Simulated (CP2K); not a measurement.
**GFN0-xTB run of C8H15ClO2 (3-chloropropanoic acid 3-methylbutyl ester)**

What is the energy change on altering one bond length of C8H15ClO2 (3-chloropropanoic acid 3-methylbutyl ester) at GFN0-xTB? 

The results are computed with CP2K 2026.2.

4 further runs of the same task are left out: 2 that didn't finish, 2 set aside as unsound or not needed.

### 1 Starting point

C8H15ClO2 has 26 atoms, charge 0, and is taken as a singlet. As SMILES, `CC(C)CCOC(=O)CCCl`. The coordinates come from a GFN2-xTB relaxation. This is one conformer, not always the lowest.

Some bond lengths: C1–C2 1.528 Å, C2–C3 1.526 Å, C2–C4 1.534 Å, C4–C5 1.527 Å, C5–O6 1.431 Å, O6–C7 1.329 Å, C7–O8 1.203 Å, C7–C9 1.518 Å, C9–C10 1.519 Å, C10–Cl11 1.781 Å, C1–H12 1.087 Å, C1–H13 1.088 Å, C1–H14 1.088 Å, C2–H15 1.096 Å, C3–H16 1.088 Å, C3–H17 1.086 Å. Some angles: C1–C2–C3 110.2°, C1–C2–C4 109.3°, C3–C2–C4 111.9°, C2–C4–C5 114.3°, C4–C5–O6 110.8°, C5–O6–C7 118.3°, O6–C7–O8 125.1°, O6–C7–C9 110.4°, O8–C7–C9 124.6°, C7–C9–C10 110.7°.

### 2 The energy at GFN0-xTB

File molecule.xyz:

```xyz
26

C     -2.200730     0.009260    -2.193890
C     -0.891430     0.139680    -1.417860
C      0.279700    -0.324680    -2.279750
C     -0.720120     1.591380    -0.953450
C      0.469520     1.817220    -0.023330
O      0.298110     1.100070     1.203460
C      1.053890     0.027170     1.416160
O      1.908750    -0.374610     0.671740
C      0.701160    -0.611670     2.747320
C      1.295230    -2.005700     2.846960
Cl     0.944910    -2.713730     4.443530
H     -2.361750    -1.022410    -2.496980
H     -2.172500     0.628540    -3.087720
H     -3.045840     0.322490    -1.585100
H     -0.950370    -0.504110    -0.532970
H      0.434790     0.359070    -3.111750
H      1.195210    -0.386190    -1.698210
H      0.075610    -1.313840    -2.683000
H     -0.591270     2.238190    -1.823230
H     -1.625010     1.904410    -0.428130
H      0.535020     2.873200     0.252070
H      1.406090     1.501890    -0.489850
H     -0.384120    -0.634040     2.854620
H      1.098410     0.026090     3.540790
H      2.377860    -1.976140     2.731000
H      0.868890    -2.671530     2.097570
```

File mol.inp:

```
&GLOBAL
 PROJECT mol
 RUN_TYPE ENERGY
 PRINT_LEVEL MEDIUM
&END GLOBAL

&FORCE_EVAL
 METHOD QUICKSTEP
 &DFT
  ! Quickstep
  &QS
   METHOD XTB
   EPS_DEFAULT 1.0E-10
   &XTB
    GFN_TYPE 0
    CHECK_ATOMIC_CHARGES F
   &END XTB
  &END QS
  &POISSON
   PERIODIC NONE
   POISSON_SOLVER ANALYTIC
  &END POISSON
  ! SCF settings
  &SCF
   SCF_GUESS ATOMIC
   EPS_SCF 1.0E-07
   MAX_SCF 150
   ADDED_MOS 2
   &DIAGONALIZATION
    ALGORITHM STANDARD
   &END DIAGONALIZATION
   &MIXING
    METHOD DIRECT_P_MIXING
    ALPHA 0.4
   &END MIXING
   &SMEAR ON
    METHOD FERMI_DIRAC
    ELECTRONIC_TEMPERATURE [K] 300
   &END SMEAR
  &END SCF
  ! extra output
  &PRINT
   &MOMENTS
    PERIODIC F
    REFERENCE COM
    MAX_MOMENT 1
   &END MOMENTS
   &MO ON
    ENERGIES T
    OCCUPATION_NUMBERS T
    NDIGITS 6
    &EACH
     QS_SCF 0
    &END EACH
    ADD_LAST NUMERIC
   &END MO
   &HIRSHFELD OFF
   &END HIRSHFELD
  &END PRINT
 &END DFT
 &SUBSYS
  &CELL
   ABC 21.4 21.6 23.6
   PERIODIC NONE
  &END CELL
  &TOPOLOGY
   COORD_FILE_NAME molecule.xyz
   COORD_FILE_FORMAT XYZ
   &CENTER_COORDINATES
   &END CENTER_COORDINATES
  &END TOPOLOGY
 &END SUBSYS
&END FORCE_EVAL
```

The run is started by

```sh
OMP_NUM_THREADS=1 cp2k.psmp -i mol.inp > mol.out 2>&1
```

Log:

```text
CP2K| version string:                                       CP2K version 2026.2
[...]
 GLOBAL| Method name                                                        CP2K
[...]
 GLOBAL| Run type                                                         ENERGY
[...]
                             - Atoms:                                         26
[...]
                             - Spherical basis functions:                     79
[...]
 Number of electrons:                                                         66
[...]
  Fermi energy:                                                -0.26875584064853
[...]
 TB_DIPOLE| Moment [Debye]         -1.86281591       2.74972556      -0.90482184
 TB_DIPOLE| Derivative [a.u.]       0.00000000       0.00000000       0.00000000
[...]
 ENERGY| Total FORCE_EVAL ( QS ) energy [hartree]            -36.086657254329538
[...]
```

It took 0.42 s on 1 thread of Arm Neoverse N1, shared host; peak memory 0.14 GiB.

### 3 The distorted shape

File molecule.xyz:

```xyz
26

C     -1.355596    -0.303979    -2.802697
C     -0.046296    -0.173559    -2.026667
C      1.124834    -0.637919    -2.888557
C      0.125014     1.278141    -1.562257
C      1.314654     1.503981    -0.632137
O      1.143244     0.786831     0.594653
C      1.899024    -0.286069     0.807353
O      2.753884    -0.687849     0.062933
C      1.546294    -0.924909     2.138513
C      2.140364    -2.318939     2.238153
Cl     1.790044    -3.026969     3.834723
H     -1.516616    -1.335649    -3.105787
H     -1.327366     0.315301    -3.696527
H     -3.045840     0.322490    -1.585100
H     -0.105236    -0.817349    -1.141777
H      1.279924     0.045831    -3.720557
H      2.040344    -0.699429    -2.307017
H      0.920744    -1.627079    -3.291807
H      0.253864     1.924951    -2.432037
H     -0.779876     1.591171    -1.036937
H      1.380154     2.559961    -0.356737
H      2.251224     1.188651    -1.098657
H      0.461014    -0.947279     2.245813
H      1.943544    -0.287149     2.931983
H      3.222994    -2.289379     2.122193
H      1.714024    -2.984769     1.488763
```

File qs.inp:

```
&GLOBAL
   PROJECT_NAME qs
   RUN_TYPE ENERGY
   PRINT_LEVEL MEDIUM
&END GLOBAL
&FORCE_EVAL
   METHOD QS
   &DFT
      CHARGE 0
      MULTIPLICITY 1
      &QS
         METHOD XTB
         EPS_DEFAULT 1.0E-10
         &XTB
            GFN_TYPE 0
            CHECK_ATOMIC_CHARGES F
         &END XTB
      &END QS
      &POISSON
         PERIODIC NONE
         POISSON_SOLVER ANALYTIC
      &END POISSON
      &SCF
         SCF_GUESS ATOMIC
         EPS_SCF 1.0E-07
         MAX_SCF 150
         ADDED_MOS 2
         &DIAGONALIZATION
            ALGORITHM STANDARD
         &END DIAGONALIZATION
         &MIXING
            METHOD DIRECT_P_MIXING
            ALPHA 0.4
         &END MIXING
         &SMEAR ON
            METHOD FERMI_DIRAC
            ELECTRONIC_TEMPERATURE [K] 300
         &END SMEAR
      &END SCF
      &PRINT
         &MOMENTS
            PERIODIC F
            REFERENCE COM
            MAX_MOMENT 1
         &END MOMENTS
         &MO ON
            ENERGIES T
            OCCUPATION_NUMBERS T
            NDIGITS 6
            &EACH
               QS_SCF 0
            &END EACH
            ADD_LAST NUMERIC
         &END MO
         &HIRSHFELD OFF
         &END HIRSHFELD
      &END PRINT
   &END DFT
   &SUBSYS
      &CELL
         ABC [angstrom] 22.3 21.6 23.6
         PERIODIC NONE
      &END CELL
      &TOPOLOGY
         COORD_FILE_NAME molecule.xyz
         COORD_FILE_FORMAT XYZ
         &CENTER_COORDINATES
         &END CENTER_COORDINATES
      &END TOPOLOGY
   &END SUBSYS
&END FORCE_EVAL
```

The run is started by

```sh
OMP_NUM_THREADS=1 cp2k.psmp -i qs.inp > qs.out 2>&1
```

Log:

```text
CP2K| version string:                                       CP2K version 2026.2
[...]
 GLOBAL| Method name                                                        CP2K
[...]
 GLOBAL| Run type                                                         ENERGY
[...]
                             - Atoms:                                         26
[...]
                             - Spherical basis functions:                     79
[...]
 Number of electrons:                                                         66
[...]
  Fermi energy:                                                -0.38387912550708
[...]
 TB_DIPOLE| Moment [Debye]          3.65429012       0.98136732      -4.07673633
 TB_DIPOLE| Derivative [a.u.]       0.00000000       0.00000000       0.00000000
[...]
 ENERGY| Total FORCE_EVAL ( QS ) energy [hartree]            -35.960984391389260
[...]
```

Wall time 0.44 s (1 thread of Arm Neoverse N1, shared host); peak memory 0.14 GiB.

### 4 Results

At GFN0-xTB:

```
                                                          quantity          value
                                         first shape: total energy   -36.08666 Eh
            first shape: dipole moment (from atomic charges alone)         3.44 D
                                          first shape: HOMO energy      -11.15 eV
                                          first shape: LUMO energy       -6.45 eV
                                        first shape: HOMO–LUMO gap        4.70 eV
                                    first shape: dispersion energy  -26.31 kJ/mol
                                     distorted shape: total energy   -35.96098 Eh
        distorted shape: dipole moment (from atomic charges alone)         5.56 D
                                      distorted shape: HOMO energy      -11.15 eV
                                      distorted shape: LUMO energy       -9.74 eV
                                    distorted shape: HOMO–LUMO gap        1.41 eV
                                distorted shape: dispersion energy  -27.01 kJ/mol
energy change with the C1–H14 bond stretched from 1.088 to 2.175 Å       3.420 eV
```

**Reading.** One bond (distorted shape) is far stretched, which a spin-restricted single reference describes badly. With the C1–H14 bond stretched from 1.088 to 2.175 Å the energy rises by 3.42 eV (79 kcal/mol). The first shape isn't relaxed at this level, so the change isn't measured from a minimum. A restricted reference can't describe the breaking bond well at this length. The dipole (first shape) comes from point charges on the atoms alone, without atomic dipoles, so it is partial. The dipole (distorted shape) comes from point charges on the atoms alone, without atomic dipoles, so it is partial.
